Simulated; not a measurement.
# Co3Re: one candidate structure, part 2 of 3

Aim: relax Co3Re from this start, Cu3Au (L1_2) type (Pm-3m, No. 221), and see where it ends.

DFT PBE, scalar-relativistic, plane waves, PAW.

### Step 3. Rough relaxation on the coarse mesh

The input, input.yaml:

```yaml
crystal:
  lattice:
    - [3.5153622578, 0.0, 0.0]
    - [0.0, 3.5153622578, 0.0]
    - [0.0, 0.0, 3.5153622578]
  atoms:
    - { symbol: Co, position: [0.0, 0.5, 0.5], spin: 0.31 }
    - { symbol: Co, position: [0.5, 0.0, 0.5], spin: 0.31 }
    - { symbol: Co, position: [0.5, 0.5, 0.0], spin: 0.31 }
    - { symbol: Re, position: [0.0, 0.0, 0.0] }
basis:
  ecutwfc: 420
kpoints:
  mp_grid: { grid: [6, 6, 6] }
hamiltonian:
  xc: pbe
scf:
  occupations: { method: gaussian, width: 0.1 }
  lower_state_search: "off"
output:
  forces: true
  stress: true
  eigenvalues: true
  populations: true
magnetization:
  spin_polarized: true
relax:
  adjacent_minimum: "off"
  f_tol: 0.04
  max_steps: 70
  cell: { stress_tol: 0.4 }
```

Command:

```bash
dft run input.yaml --threads 1 --pin off --max-ram 2560MiB --backend cpu --events-out ev --progress --plain --runs-dir out
```

What it wrote:

```text
Warning: RAYON_NUM_THREADS=1 ignored (pool sized by the plan → 1); use --threads N
Engine: dft, aarch64-unknown-linux-gnu
Pseudopotentials: kind: paw
Pseudopotential: Co, paw, valence charge 17, recommended cutoff 420 eV (normal), Co.paw
Pseudopotential: Re, paw, valence charge 15, recommended cutoff 420 eV (normal), Re.paw
Functional definition: PBE
  parameter kappa = 0.804
  parameter beta = 0.06672455060314922
  exchange = pbe_x(kappa = kappa, mu = beta*pi^2/3)
  correlation = pbe_c(beta = beta)
Crystal: 4 atoms, lattice volume = 43.442 Å³
Basis set: ecut = 420 eV, 847 PW (Γ), exchange–correlation on 48×48×48 points (8 copies of the dense FFT grid, shifted against one another)
Bands: 41, of which v1, the nominal top of the filled ones, is band 33 counted from 1 (32 counted from 0)
Symmetry: 48 space group operations
Space group: Pm-3m (ITA 221), of the structure as read, at distance tolerance 3.5e-5 Å
Magnetic group: BNS 221.92 (UNI 1594), of the structure as read, at distance tolerance 3.5e-5 Å
k-points: 20 of 216
Non-local potential: Co, projectors of the file, l = 0: 3, l = 1: 2, l = 2: 3, l = 3: 1
Non-local potential: Re, projectors of the file, l = 0: 3, l = 1: 2, l = 2: 2, l = 3: 1
PAW form: soft (Blöchl's): semilocal exchange-correlation on the pseudo side does not see the compensation charge
PAW one-centre angular grid: Co, 590 points (default); XC on 64 Gauss nodes
PAW one-centre angular grid: Re, 590 points (default); XC on 64 Gauss nodes
Initial density: superposition of atomic densities (chi_scale 0.1, normalization cell)
Starting moments: Σ|m| = 0.93 μB on 3 of 4 sites
Initial wavefunctions: pseudopotential atomic-orbital guess
Functional: x = pbe(κ = 0.804, μ = 0.2195149727645171), c = pbe(β = 0.06672455060314922)
SCF iter   1: F=—  HF=-26247.899237 eV  |F-HF|=—  |Δ(HF+E_count)|=         —  Δρ=8.66e-2 (↑5.89e-2 ↓8.66e-2)  dr2=1.40e1  dr2_m=2.87e-1  M=0.066 μB ∫|m|=0.327 μB  β_m=0.30  ethr=3.10e-3  ⟨swp⟩=5.2  Hψ=5154  notcnv=0
preconditioner: auto → Kerker (q_TF=auto, 2.925 Å⁻¹)  [metal: Δε(μ)=0.020 eV  Ē_g=6.575 eV  σ=0.100 eV  W_gap=0.11  n_scr=18 (ndim 8)  ℏωp=32.9 eV  f_vac=0.000  D(μ)=0.93/eV (n_scr^D=6)]
spin=Collinear: Kerker preconditioning applied to the charge; magnetization (m = ρ↑ − ρ↓) channel mixes plain (no charge-response kernel on spin).
SCF iter   2: F=—  HF=-26246.674842 eV  |F-HF|=—  |Δ(HF+E_count)|=    1.22e0  Δρ=5.35e-2 (↑5.35e-2 ↓4.75e-2)  dr2=2.23e0  dr2_m=1.07e-2  M=0.510 μB ∫|m|=0.544 μB  β_m=0.30  ethr=3.10e-3  ⟨swp⟩=2.3  Hψ=2718  notcnv=0  defer=47
SCF iter   3: F=—  HF=-26246.314142 eV  |F-HF|=—  |Δ(HF+E_count)|=   3.61e-1  Δρ=2.34e-2 (↑2.16e-2 ↓2.34e-2)  dr2=1.30e0  dr2_m=2.91e-2  M=0.355 μB ∫|m|=0.430 μB  β_m=0.30  ethr=3.10e-3  ⟨swp⟩=2.0  Hψ=2347  notcnv=0  defer=47
SCF iter   4: F=—  HF=-26246.130505 eV  |F-HF|=—  |Δ(HF+E_count)|=   1.84e-1  Δρ=1.64e-2 (↑1.64e-2 ↓1.53e-2)  dr2=5.39e-1  dr2_m=1.33e-3  M=0.508 μB ∫|m|=0.551 μB  β_m=1.00  ethr=1.97e-3  ⟨swp⟩=2.1  Hψ=2777  notcnv=0  defer=44
SCF iter   5: F=—  HF=-26246.101736 eV  |F-HF|=—  |Δ(HF+E_count)|=   2.88e-2  Δρ=6.52e-3 (↑3.92e-3 ↓6.52e-3)  dr2=4.37e-2  dr2_m=1.77e-3  M=0.460 μB ∫|m|=0.519 μB  β_m=0.30  ethr=8.17e-4  ⟨swp⟩=2.0  Hψ=1823  notcnv=0  defer=44
SCF iter   6: F=—  HF=-26246.099172 eV  |F-HF|=—  |Δ(HF+E_count)|=   2.56e-3  Δρ=2.91e-3 (↑1.14e-3 ↓2.91e-3)  dr2=3.89e-3  dr2_m=5.54e-4  M=0.476 μB ∫|m|=0.532 μB  β_m=1.00  ethr=6.63e-5  ⟨swp⟩=2.0  Hψ=2529  notcnv=0  defer=44
SCF iter   7: F=—  HF=-26246.100075 eV  |F-HF|=—  |Δ(HF+E_count)|=   9.03e-4  Δρ=3.17e-3 (↑2.46e-3 ↓3.17e-3)  dr2=1.20e-2  dr2_m=6.46e-5  M=0.476 μB ∫|m|=0.532 μB  β_m=0.30  ethr=5.90e-6  ⟨swp⟩=1.1  Hψ=1600  notcnv=0  defer=44
SCF iter   8: F=—  HF=-26246.099534 eV  |F-HF|=—  |Δ(HF+E_count)|=   5.41e-4  Δρ=4.41e-4 (↑4.41e-4 ↓3.59e-4)  dr2=6.31e-5  dr2_m=4.64e-5  M=0.488 μB ∫|m|=0.542 μB  β_m=1.00  ethr=5.90e-6  ⟨swp⟩=1.0  Hψ=1596  notcnv=0  defer=44
SCF iter   9: F=—  HF=-26246.099623 eV  |F-HF|=—  |Δ(HF+E_count)|=   8.85e-5  Δρ=2.86e-4 (↑2.86e-4 ↓2.63e-4)  dr2=2.33e-5  dr2_m=2.23e-5  M=0.497 μB ∫|m|=0.550 μB  β_m=1.00  ethr=9.56e-8  ⟨swp⟩=2.0  Hψ=2526  notcnv=0  defer=44
SCF iter  10: F=—  HF=-26246.099744 eV  |F-HF|=—  |Δ(HF+E_count)|=   1.21e-4  Δρ=4.30e-4 (↑2.63e-4 ↓4.30e-4)  dr2=1.09e-4  dr2_m=1.88e-5  M=0.505 μB ∫|m|=0.557 μB  β_m=1.00  ethr=3.53e-8  ⟨swp⟩=2.0  Hψ=2953  notcnv=0  defer=44
SCF iter  11: F=—  HF=-26246.099800 eV  |F-HF|=—  |Δ(HF+E_count)|=   5.66e-5  Δρ=4.44e-4 (↑2.84e-4 ↓4.44e-4)  dr2=1.61e-4  dr2_m=1.40e-5  M=0.512 μB ∫|m|=0.564 μB  β_m=1.00  ethr=3.53e-8  ⟨swp⟩=2.0  Hψ=2217  notcnv=0  defer=44
SCF iter  12: F=—  HF=-26246.099836 eV  |F-HF|=—  |Δ(HF+E_count)|=   3.59e-5  Δρ=1.96e-4 (↑1.96e-4 ↓1.31e-4)  dr2=2.07e-5  dr2_m=5.69e-6  M=0.516 μB ∫|m|=0.568 μB  β_m=1.00  ethr=3.53e-8  ⟨swp⟩=2.0  Hψ=2536  notcnv=0  defer=44
SCF iter  13: F=—  HF=-26246.099873 eV  |F-HF|=—  |Δ(HF+E_count)|=   3.66e-5  Δρ=1.76e-4 (↑1.54e-4 ↓1.76e-4)  dr2=9.97e-7  dr2_m=1.07e-5  M=0.521 μB ∫|m|=0.573 μB  β_m=1.00  ethr=3.14e-8  ⟨swp⟩=1.4  Hψ=1628  notcnv=0  defer=44
SCF iter  14: F=—  HF=-26246.099898 eV  |F-HF|=—  |Δ(HF+E_count)|=   2.56e-5  Δρ=1.64e-4 (↑1.64e-4 ↓1.45e-4)  dr2=2.59e-7  dr2_m=9.44e-6  M=0.526 μB ∫|m|=0.578 μB  β_m=1.00  ethr=1.51e-9  ⟨swp⟩=2.1  Hψ=2472  notcnv=0  defer=44
SCF iter  15: F=—  HF=-26246.099919 eV  |F-HF|=—  |Δ(HF+E_count)|=   2.04e-5  Δρ=1.62e-4 (↑1.62e-4 ↓1.56e-4)  dr2=4.69e-8  dr2_m=1.01e-5  M=0.530 μB ∫|m|=0.582 μB  β_m=1.00  ethr=3.93e-10  ⟨swp⟩=2.1  Hψ=2943  notcnv=0  defer=44
SCF iter  16: F=—  HF=-26246.099935 eV  |F-HF|=—  |Δ(HF+E_count)|=   1.65e-5  Δρ=1.86e-4 (↑1.49e-4 ↓1.86e-4)  dr2=1.26e-6  dr2_m=1.10e-5  M=0.535 μB ∫|m|=0.587 μB  β_m=1.00  ethr=7.11e-11  ⟨swp⟩=3.0  Hψ=3335  notcnv=0  defer=44
SCF iter  17: F=—  HF=-26246.099949 eV  |F-HF|=—  |Δ(HF+E_count)|=   1.38e-5  Δρ=1.65e-4 (↑1.58e-4 ↓1.65e-4)  dr2=7.11e-8  dr2_m=1.04e-5  M=0.539 μB ∫|m|=0.591 μB  β_m=1.00  ethr=7.11e-11  ⟨swp⟩=3.0  Hψ=3360  notcnv=0  defer=44
SCF iter  18: F=—  HF=-26246.099962 eV  |F-HF|=—  |Δ(HF+E_count)|=   1.25e-5  Δρ=1.79e-4 (↑1.54e-4 ↓1.79e-4)  dr2=5.54e-7  dr2_m=1.10e-5  M=0.543 μB ∫|m|=0.596 μB  β_m=1.00  ethr=7.11e-11  ⟨swp⟩=2.9  Hψ=3224  notcnv=0  defer=44
SCF iter  19: F=—  HF=-26246.099973 eV  |F-HF|=—  |Δ(HF+E_count)|=   1.12e-5  Δρ=1.71e-4 (↑1.59e-4 ↓1.71e-4)  dr2=1.20e-7  dr2_m=1.08e-5  M=0.546 μB ∫|m|=0.600 μB  β_m=1.00  ethr=7.11e-11  ⟨swp⟩=3.0  Hψ=3313  notcnv=0  defer=44
SCF iter  20: F=—  HF=-26246.099984 eV  |F-HF|=—  |Δ(HF+E_count)|=   1.07e-5  Δρ=1.85e-4 (↑1.53e-4 ↓1.85e-4)  dr2=8.10e-7  dr2_m=1.13e-5  M=0.550 μB ∫|m|=0.604 μB  β_m=1.00  ethr=7.11e-11  ⟨swp⟩=2.9  Hψ=3211  notcnv=0  defer=44
SCF iter  21: F=—  HF=-26246.099994 eV  |F-HF|=—  |Δ(HF+E_count)|=   1.00e-5  Δρ=1.70e-4 (↑1.60e-4 ↓1.70e-4)  dr2=5.64e-8  dr2_m=1.08e-5  M=0.554 μB ∫|m|=0.608 μB  β_m=1.00  ethr=7.11e-11  ⟨swp⟩=3.0  Hψ=3298  notcnv=0  defer=44
SCF iter  22: F=—  HF=-26246.100003 eV  |F-HF|=—  |Δ(HF+E_count)|=   9.88e-6  Δρ=1.74e-4 (↑1.61e-4 ↓1.74e-4)  dr2=1.40e-7  dr2_m=1.11e-5  M=0.558 μB ∫|m|=0.612 μB  β_m=1.00  ethr=7.11e-11  ⟨swp⟩=2.9  Hψ=3239  notcnv=0  defer=44
SCF iter  23: F=—  HF=-26246.100014 eV  |F-HF|=—  |Δ(HF+E_count)|=   1.01e-5  Δρ=2.07e-4 (↑2.07e-4 ↓1.08e-4)  dr2=8.56e-6  dr2_m=9.25e-6  M=0.561 μB ∫|m|=0.616 μB  β_m=1.00  ethr=7.11e-11  ⟨swp⟩=3.0  Hψ=3483  notcnv=0  defer=44
SCF iter  24: F=—  HF=-26246.100023 eV  |F-HF|=—  |Δ(HF+E_count)|=   9.60e-6  Δρ=2.32e-4 (↑1.45e-4 ↓2.32e-4)  dr2=6.63e-6  dr2_m=1.36e-5  M=0.565 μB ∫|m|=0.620 μB  β_m=1.00  ethr=7.11e-11  ⟨swp⟩=3.0  Hψ=3550  notcnv=0  defer=44
SCF iter  25: F=—  HF=-26246.100031 eV  |F-HF|=—  |Δ(HF+E_count)|=   8.37e-6  Δρ=2.14e-4 (↑1.33e-4 ↓2.14e-4)  dr2=5.61e-6  dr2_m=1.16e-5  M=0.569 μB ∫|m|=0.624 μB  β_m=1.00  ethr=7.11e-11  ⟨swp⟩=2.9  Hψ=3226  notcnv=0  defer=44
SCF iter  26: F=—  HF=-26246.100040 eV  |F-HF|=—  |Δ(HF+E_count)|=   8.93e-6  Δρ=1.92e-4 (↑1.39e-4 ↓1.92e-4)  dr2=2.30e-6  dr2_m=1.08e-5  M=0.572 μB ∫|m|=0.628 μB  β_m=1.00  ethr=7.11e-11  ⟨swp⟩=2.9  Hψ=3298  notcnv=0  defer=44
SCF iter  27: F=—  HF=-26246.100049 eV  |F-HF|=—  |Δ(HF+E_count)|=   9.07e-6  Δρ=1.62e-4 (↑1.62e-4 ↓1.55e-4)  dr2=4.15e-8  dr2_m=9.98e-6  M=0.575 μB ∫|m|=0.632 μB  β_m=1.00  ethr=7.11e-11  ⟨swp⟩=3.0  Hψ=3335  notcnv=0  defer=44
SCF iter  28: F=—  HF=-26246.100059 eV  |F-HF|=—  |Δ(HF+E_count)|=   9.19e-6  Δρ=1.70e-4 (↑1.70e-4 ↓1.53e-4)  dr2=2.35e-7  dr2_m=1.03e-5  M=0.579 μB ∫|m|=0.635 μB  β_m=1.00  ethr=6.29e-11  ⟨swp⟩=2.9  Hψ=3257  notcnv=0  defer=44
SCF iter  29: F=—  HF=-26246.100068 eV  |F-HF|=—  |Δ(HF+E_count)|=   8.85e-6  Δρ=1.86e-4 (↑1.51e-4 ↓1.86e-4)  dr2=9.81e-7  dr2_m=1.13e-5  M=0.582 μB ∫|m|=0.639 μB  β_m=1.00  ethr=6.29e-11  ⟨swp⟩=2.9  Hψ=3224  notcnv=0  defer=44
SCF iter  30: F=—  HF=-26246.100076 eV  |F-HF|=—  |Δ(HF+E_count)|=   8.40e-6  Δρ=1.73e-4 (↑1.51e-4 ↓1.73e-4)  dr2=4.02e-7  dr2_m=1.05e-5  M=0.586 μB ∫|m|=0.643 μB  β_m=0.30  ethr=6.29e-11  ⟨swp⟩=3.0  Hψ=3261  notcnv=0  defer=44
Mixer restart at iter 30: flushing history
spin-set hold was let go at iteration 30 (at or past its limit, not by a criterion on the site moments or on the charge that they waited for): the magnetisation degrees of freedom join the quasi-Newton model from the next iteration; the mixer history was flushed
SCF iter  31: F=—  HF=-26246.100090 eV  |F-HF|=—  |Δ(HF+E_count)|=   1.40e-5  Δρ=2.51e-4 (↑2.51e-4 ↓2.47e-4)  dr2=4.34e-8  dr2_m=2.47e-5  M=0.588 μB ∫|m|=0.646 μB  β_m=0.65  ethr=6.29e-11  ⟨swp⟩=2.9  Hψ=3225  notcnv=0  defer=44
SCF iter  32: F=—  HF=-26246.100107 eV  |F-HF|=—  |Δ(HF+E_count)|=   1.67e-5  Δρ=3.68e-4 (↑3.68e-4 ↓3.63e-4)  dr2=6.96e-8  dr2_m=5.32e-5  M=0.593 μB ∫|m|=0.651 μB  β_m=0.82  ethr=6.29e-11  ⟨swp⟩=3.0  Hψ=3442  notcnv=0  defer=44
SCF iter  33: F=—  HF=-26246.100119 eV  |F-HF|=—  |Δ(HF+E_count)|=   1.26e-5  Δρ=4.74e-4 (↑4.74e-4 ↓3.44e-4)  dr2=6.53e-6  dr2_m=6.62e-5  M=0.597 μB ∫|m|=0.656 μB  β_m=0.08  ethr=6.29e-11  ⟨swp⟩=3.0  Hψ=3364  notcnv=0  defer=44
SCF iter  34: F=—  HF=-26246.100122 eV  |F-HF|=—  |Δ(HF+E_count)|=   3.04e-6  Δρ=4.26e-4 (↑4.26e-4 ↓3.14e-4)  dr2=4.79e-6  dr2_m=5.43e-5  M=0.598 μB ∫|m|=0.657 μB  β_m=0.01  ethr=6.29e-11  ⟨swp⟩=2.2  Hψ=2936  notcnv=0  defer=44
SCF iter  35: F=—  HF=-26246.100114 eV  |F-HF|=—  |Δ(HF+E_count)|=   8.30e-6  Δρ=1.41e-4 (↑1.41e-4 ↓1.25e-4)  dr2=2.04e-6  dr2_m=6.69e-6  M=0.599 μB ∫|m|=0.659 μB  β_m=0.03  ethr=6.29e-11  ⟨swp⟩=3.0  Hψ=4196  notcnv=0  defer=44
SCF iter  36: F=—  HF=-26246.100137 eV  |F-HF|=—  |Δ(HF+E_count)|=   2.34e-5  Δρ=2.45e-4 (↑2.45e-4 ↓8.90e-5)  dr2=3.91e-5  dr2_m=3.34e-6  M=0.608 μB ∫|m|=0.669 μB  β_m=0.15  ethr=6.29e-11  ⟨swp⟩=3.6  Hψ=4037  notcnv=0  defer=44
SCF iter  37: F=—  HF=-26246.100251 eV  |F-HF|=—  |Δ(HF+E_count)|=   1.14e-4  Δρ=2.11e-4 (↑2.11e-4 ↓1.39e-4)  dr2=6.75e-6  dr2_m=1.11e-5  M=0.654 μB ∫|m|=0.720 μB  β_m=0.21  ethr=6.29e-11  ⟨swp⟩=4.0  Hψ=4930  notcnv=0  defer=44
SCF iter  38: F=—  HF=-26246.100376 eV  |F-HF|=—  |Δ(HF+E_count)|=   1.25e-4  Δρ=2.31e-4 (↑2.17e-4 ↓2.31e-4)  dr2=4.03e-6  dr2_m=1.66e-5  M=0.717 μB ∫|m|=0.791 μB  β_m=0.37  ethr=6.29e-11  ⟨swp⟩=4.1  Hψ=5021  notcnv=0  defer=44
SCF iter  39: F=—  HF=-26246.100546 eV  |F-HF|=—  |Δ(HF+E_count)|=   1.70e-4  Δρ=1.50e-4 (↑1.50e-4 ↓1.45e-4)  dr2=1.74e-6  dr2_m=7.47e-6  M=0.823 μB ∫|m|=0.910 μB  β_m=0.68  ethr=6.29e-11  ⟨swp⟩=5.1  Hψ=5450  notcnv=0  defer=44
SCF iter  40: F=—  HF=-26246.100591 eV  |F-HF|=—  |Δ(HF+E_count)|=   4.49e-5  Δρ=2.11e-4 (↑2.11e-4 ↓9.13e-5)  dr2=3.05e-5  dr2_m=2.34e-6  M=0.892 μB ∫|m|=0.988 μB  β_m=0.74  ethr=6.29e-11  ⟨swp⟩=4.2  Hψ=5096  notcnv=0  defer=42
SCF iter  41: F=—  HF=-26246.100586 eV  |F-HF|=—  |Δ(HF+E_count)|=   4.94e-6  Δρ=1.24e-4 (↑4.12e-5 ↓1.24e-4)  dr2=3.34e-6  dr2_m=2.46e-6  M=0.860 μB ∫|m|=0.952 μB  β_m=0.87  ethr=6.29e-11  ⟨swp⟩=4.0  Hψ=4897  notcnv=0  defer=42
SCF iter  42: F=—  HF=-26246.100554 eV  |F-HF|=—  |Δ(HF+E_count)|=   3.16e-5  Δρ=2.86e-4 (↑2.86e-4 ↓2.62e-4)  dr2=7.86e-7  dr2_m=2.95e-5  M=0.930 μB ∫|m|=1.032 μB  β_m=0.87  ethr=6.29e-11  ⟨swp⟩=4.4  Hψ=5005  notcnv=0  defer=42
SCF iter  43: F=—  HF=-26246.100591 eV  |F-HF|=—  |Δ(HF+E_count)|=   3.65e-5  Δρ=3.79e-5 (↑2.21e-5 ↓3.79e-5)  dr2=1.91e-7  dr2_m=3.49e-7  M=0.875 μB ∫|m|=0.969 μB  β_m=0.89  ethr=6.29e-11  ⟨swp⟩=4.0  Hψ=5039  notcnv=0  defer=41
iter 44 did not close the SCF: its close was put off for a magnetic moment that had not settled (scf_convergence_deferred on its scf_iter line)
SCF iter  44: F=-26246.100591 eV  HF=-26246.100591 eV  |F-HF|=9.13e-9  |Δ(HF+E_count)|=   4.33e-7  Δρ=1.45e-5 (↑1.45e-5 ↓1.35e-5)  dr2=1.64e-9  dr2_m=7.74e-8  M=0.878 μB ∫|m|=0.973 μB  β_m=0.89  ethr=6.29e-11  ⟨swp⟩=7.2  Hψ=6818  notcnv=0
iter 45 did not close the SCF: its close was put off until two iterations running show no level that it waits for move by more than its bar (scf_convergence_deferred on its scf_iter line)
SCF iter  45: F=-26246.100591 eV  HF=-26246.100591 eV  |F-HF|=7.17e-10  |Δ(HF+E_count)|=   1.34e-7  Δρ=2.47e-6 (↑1.10e-6 ↓2.47e-6)  dr2=8.00e-10  dr2_m=1.15e-9  M=0.882 μB ∫|m|=0.977 μB  β_m=0.85  ethr=2.49e-12  ⟨swp⟩=1.8  Hψ=6763  notcnv=0
SCF iter  46: F=-26246.100591 eV  HF=-26246.100591 eV  |F-HF|=2.28e-9  |Δ(HF+E_count)|=   2.10e-9  Δρ=1.77e-6 (↑8.62e-7 ↓1.77e-6)  dr2=2.56e-9  dr2_m=1.08e-10  M=0.882 μB ∫|m|=0.977 μB  ethr=1.21e-12  ⟨swp⟩=1.0  Hψ=5093  notcnv=0
SCF 1 converged in 46 iterations: F = -26246.100591 eV  dr2 = 2.56e-9
relax step   1: F+E_penalty+E_count = -26246.10059144 eV  Δ(F+E_penalty+E_count) = +0.000e0 eV  max|allowed force component| = 9.545e-29 eV/Å  Δτ_max = 0.0000 Å  P = +16.589 GPa  Ω = 43.442 Å³  (46 SCF iters, dr2 threshold 1.00e-7 eV, accepted)
[... 21 lines left out ...]
relax step   2: F+E_penalty+E_count = -26246.20794795 eV  Δ(F+E_penalty+E_count) = -1.074e-1 eV  max|allowed force component| = 2.084e-29 eV/Å  Δτ_max = 0.0000 Å  P = +2.927 GPa  Ω = 45.279 Å³  energy of the carried Pulay correction = -1.974e-3 eV  (11 SCF iters, dr2 threshold 4.00e-7 eV, accepted)
[... 14 lines left out ...]
relax step   3: F+E_penalty+E_count = -26246.21155087 eV  Δ(F+E_penalty+E_count) = -3.603e-3 eV  max|allowed force component| = 1.920e-29 eV/Å  Δτ_max = 0.0000 Å  P = +0.218 GPa  Ω = 45.694 Å³  energy of the carried Pulay correction = -2.408e-3 eV  (9 SCF iters, dr2 threshold 4.00e-7 eV, accepted)
[... 12 lines left out ...]
relax step   4: F+E_penalty+E_count = -26246.21459380 eV  Δ(F+E_penalty+E_count) = -3.043e-3 eV  max|allowed force component| = 2.524e-29 eV/Å  Δτ_max = 0.0000 Å  P = +0.357 GPa  Ω = 45.694 Å³  stress off target by 3.57e-1 GPa  SCF on the basis re-selected at this cell (its energy is not comparable with the rows above)  (7 SCF iters)
basis re-selected at this cell: Δ(F+E_penalty+E_count) = -3.043e-3 eV, ΔP = +0.139 GPa vs the last step (what re-selecting the basis moved, of the pressure what is left beyond the Pulay correction that the steps carried, after the strain that the cell walked since its last selection, with what the two solves' SCF thresholds leave and, on support functions, any second-order correction that the steps lacked; it is no measure of the basis error at this ecutwfc). This SCF's stress stands 3.57e-1 GPa from its target on what of the cell is left free (relax.cell.stress_tol is 4.00e-1 GPa) and its largest allowed force component is 2.52e-29 eV/Å (relax.f_tol is 4.00e-2 eV/Å): within both
SCF converged after 7 iterations
Magnetization: 1.1049 μB (33.5524 up, 32.4476 down)
Absolute magnetization: 1.2434 μB (∫|ρ↑−ρ↓|, with the PAW one-centre terms)
Spin contamination: 0.0198 ħ² per cell (⟨S²⟩ above its minimum at these occupations)
Per-site moments (μB) at R_I (Å): [(0.3610661708932456, 1.0427829243048046), (0.36106617089324566, 1.0427829243048046), (0.36106617089324516, 1.0427829243048046), (0.07892137743270825, 1.0427829243048046)]
Free energy (F): -26246.214594 eV
Harris-Foulkes:  -26246.214594 eV  (|F-HF|=2.62e-10)
Internal energy: -26246.189372 eV  (E = F + TS)
E sigma→0 (E₀):  -26246.201983 eV
Entropy (-TS):   -0.025222 eV (-6.305 meV/atom)
Fermi energy:    21.434956 eV
--- Per-component energies (eV) ---
  E_band       = -722.964524
  E_kinetic    = 1907.648618
  E_local      = -9304.830274  (includes V_loc(G=0)·N_el)
  E_nonlocal   = 1406.815045
  E_hartree    = 3898.281654
  E_xc         = -883.096259
  E_vxc        = -922.552301  (∫ρ·V_xc dr)
  E_paw        = -13202.178893  (= ΣΔE_a)
  E_vpaw       = -1606.608095  (= ΣTr[D̂ρ^β])
  E_aug_tail   = 0.000102  (compensation charges beyond the density's cutoff)
  E_ewald      = -10068.829366
  E_smearing   = -0.025222  (= −TS)
  E_closure    = -0.000000  (closes the sum)
  Σ components = -26246.214594   (vs F -26246.214594, Δ=0.00e0)
--- Forces (eV/Å), atoms counted from 1 ---
  atom   1  Co    -0.00000000     0.00000000    -0.00000000
  atom   2  Co    -0.00000000     0.00000000     0.00000000
  atom   3  Co    -0.00000000    -0.00000000     0.00000000
  atom   4  Re     0.00000000     0.00000000     0.00000000
  max |Σ_I F_I| component: 1.68e-29 eV/Å
--- Stress (GPa, compression-positive) ---
        0.357330       0.000000      -0.000000
        0.000000       0.357330      -0.000000
       -0.000000      -0.000000       0.357330
  P = ⅓ Tr σ = 0.3573 GPa (3.573 kbar)
--- Band table (eV; the first three rows and the last of 40) ---
  k-point 0 ↑: bands = ["-73.9871", "-73.9418", "-73.9418", "-59.1937", "-37.3412", "-37.3412", "-37.3412", "-37.2600", "-37.2600", "-37.2600", "-37.1116", "-37.1116", "-37.1116", "-21.0635", "-21.0635", "-21.0635", "11.6616", "15.1686", "15.1686", "16.4527", "16.4527", "16.4527", "16.7935", "19.1379", "19.1379", "19.1379", "20.6198", "20.6198", "21.1036", "21.3656", "21.3656", "21.3656", "22.6045", "22.6045", "23.6639", "23.6639", "23.6639", "23.8514", "23.8514", "23.8514", "31.3239"]
[... 3 lines left out ...]
--- Relaxed structure (3 steps of the walk, 3 accepted, 1 SCFs on fresh bases) ---
  F+E_penalty+E_count = -26246.21459380 eV   max|allowed force component| = 2.524e-29 eV/Å   (the final SCF, on the basis selected at the relaxed cell)
  cell:  # Å, volume = 45.6935 Å³
    - [3.575073343425288, -1.1234591342258879e-34, 0.0]
    - [1.4444474582904267e-34, 3.575073343425288, 0.0]
    - [-1.2839532962581572e-34, 0.0, 3.575073343425288]
  atoms:
    - { symbol: Co, position: [-4.850852761502342e-36, 0.5, 0.5] }
    - { symbol: Co, position: [0.5, -1.609271631946511e-47, 0.5] }
    - { symbol: Co, position: [0.5, 0.5, -1.9974099606176468e-36] }
    - { symbol: Re, position: [-4.850852761476393e-36, 2.8534428008870983e-36, 1.4267214004393968e-36] }
--- Löwdin populations: 4 sites ---
  site symbol       q [e]    m [muB]
     0     Co     16.7496     0.3546
     1     Co     16.7496     0.3546
     2     Co     16.7496     0.3546
     3     Re     14.9374     0.0912
  spilling = 0.012329 (of n_electrons = 66.000000)
```

Wall time 38 s (1 thread of Arm Neoverse V1, shared host); peak memory 0.35 GiB.

Step by step:

| step | E - E(step 1) (eV/cell) | largest force component (eV/Å) | pressure (GPa) | volume (Å³) |
| --- | --- | --- | --- | --- |
| 1 | 0.0000 | 0.0000 | 16.59 | 43.44 |
| 2 | -0.1074 | 0.0000 | 2.93 | 45.28 |
| 3 | -0.1110 | 0.0000 | 0.22 | 45.69 |
| 4 | -0.1140 | 0.0000 | 0.36 | 45.69 |

Step 1 is the start. Step 4 repeats the geometry before it on a plane-wave basis chosen anew for that cell, so its energy need not be comparable with the rows above.

|  | before | after | change |
| --- | --- | --- | --- |
| a (Å) | 3.515 | 3.575 | +1.7 % |
| b (Å) | 3.515 | 3.575 | +1.7 % |
| c (Å) | 3.515 | 3.575 | +1.7 % |
| volume (Å³/atom) | 10.86 | 11.42 | +5.2 % |
| shortest distance (Å) | 2.486 | 2.528 | +1.7 % |
| space group (0.01 Å) | Pm-3m | Pm-3m | same |

The run keeps the 48 symmetry operations of the start, so it could not have lowered the symmetry.

By site:

```
atom  moment in the atom's sphere (μB)  Löwdin electrons
 Co1                              0.36             16.75
 Co2                              0.36             16.75
 Co3                              0.36             16.75
 Re4                              0.08             14.94
```

The Löwdin counts miss 0.81 of the 66 electrons, which the atomic orbitals do not span, so they are no charges.

(Continued in part 3 of 3.)
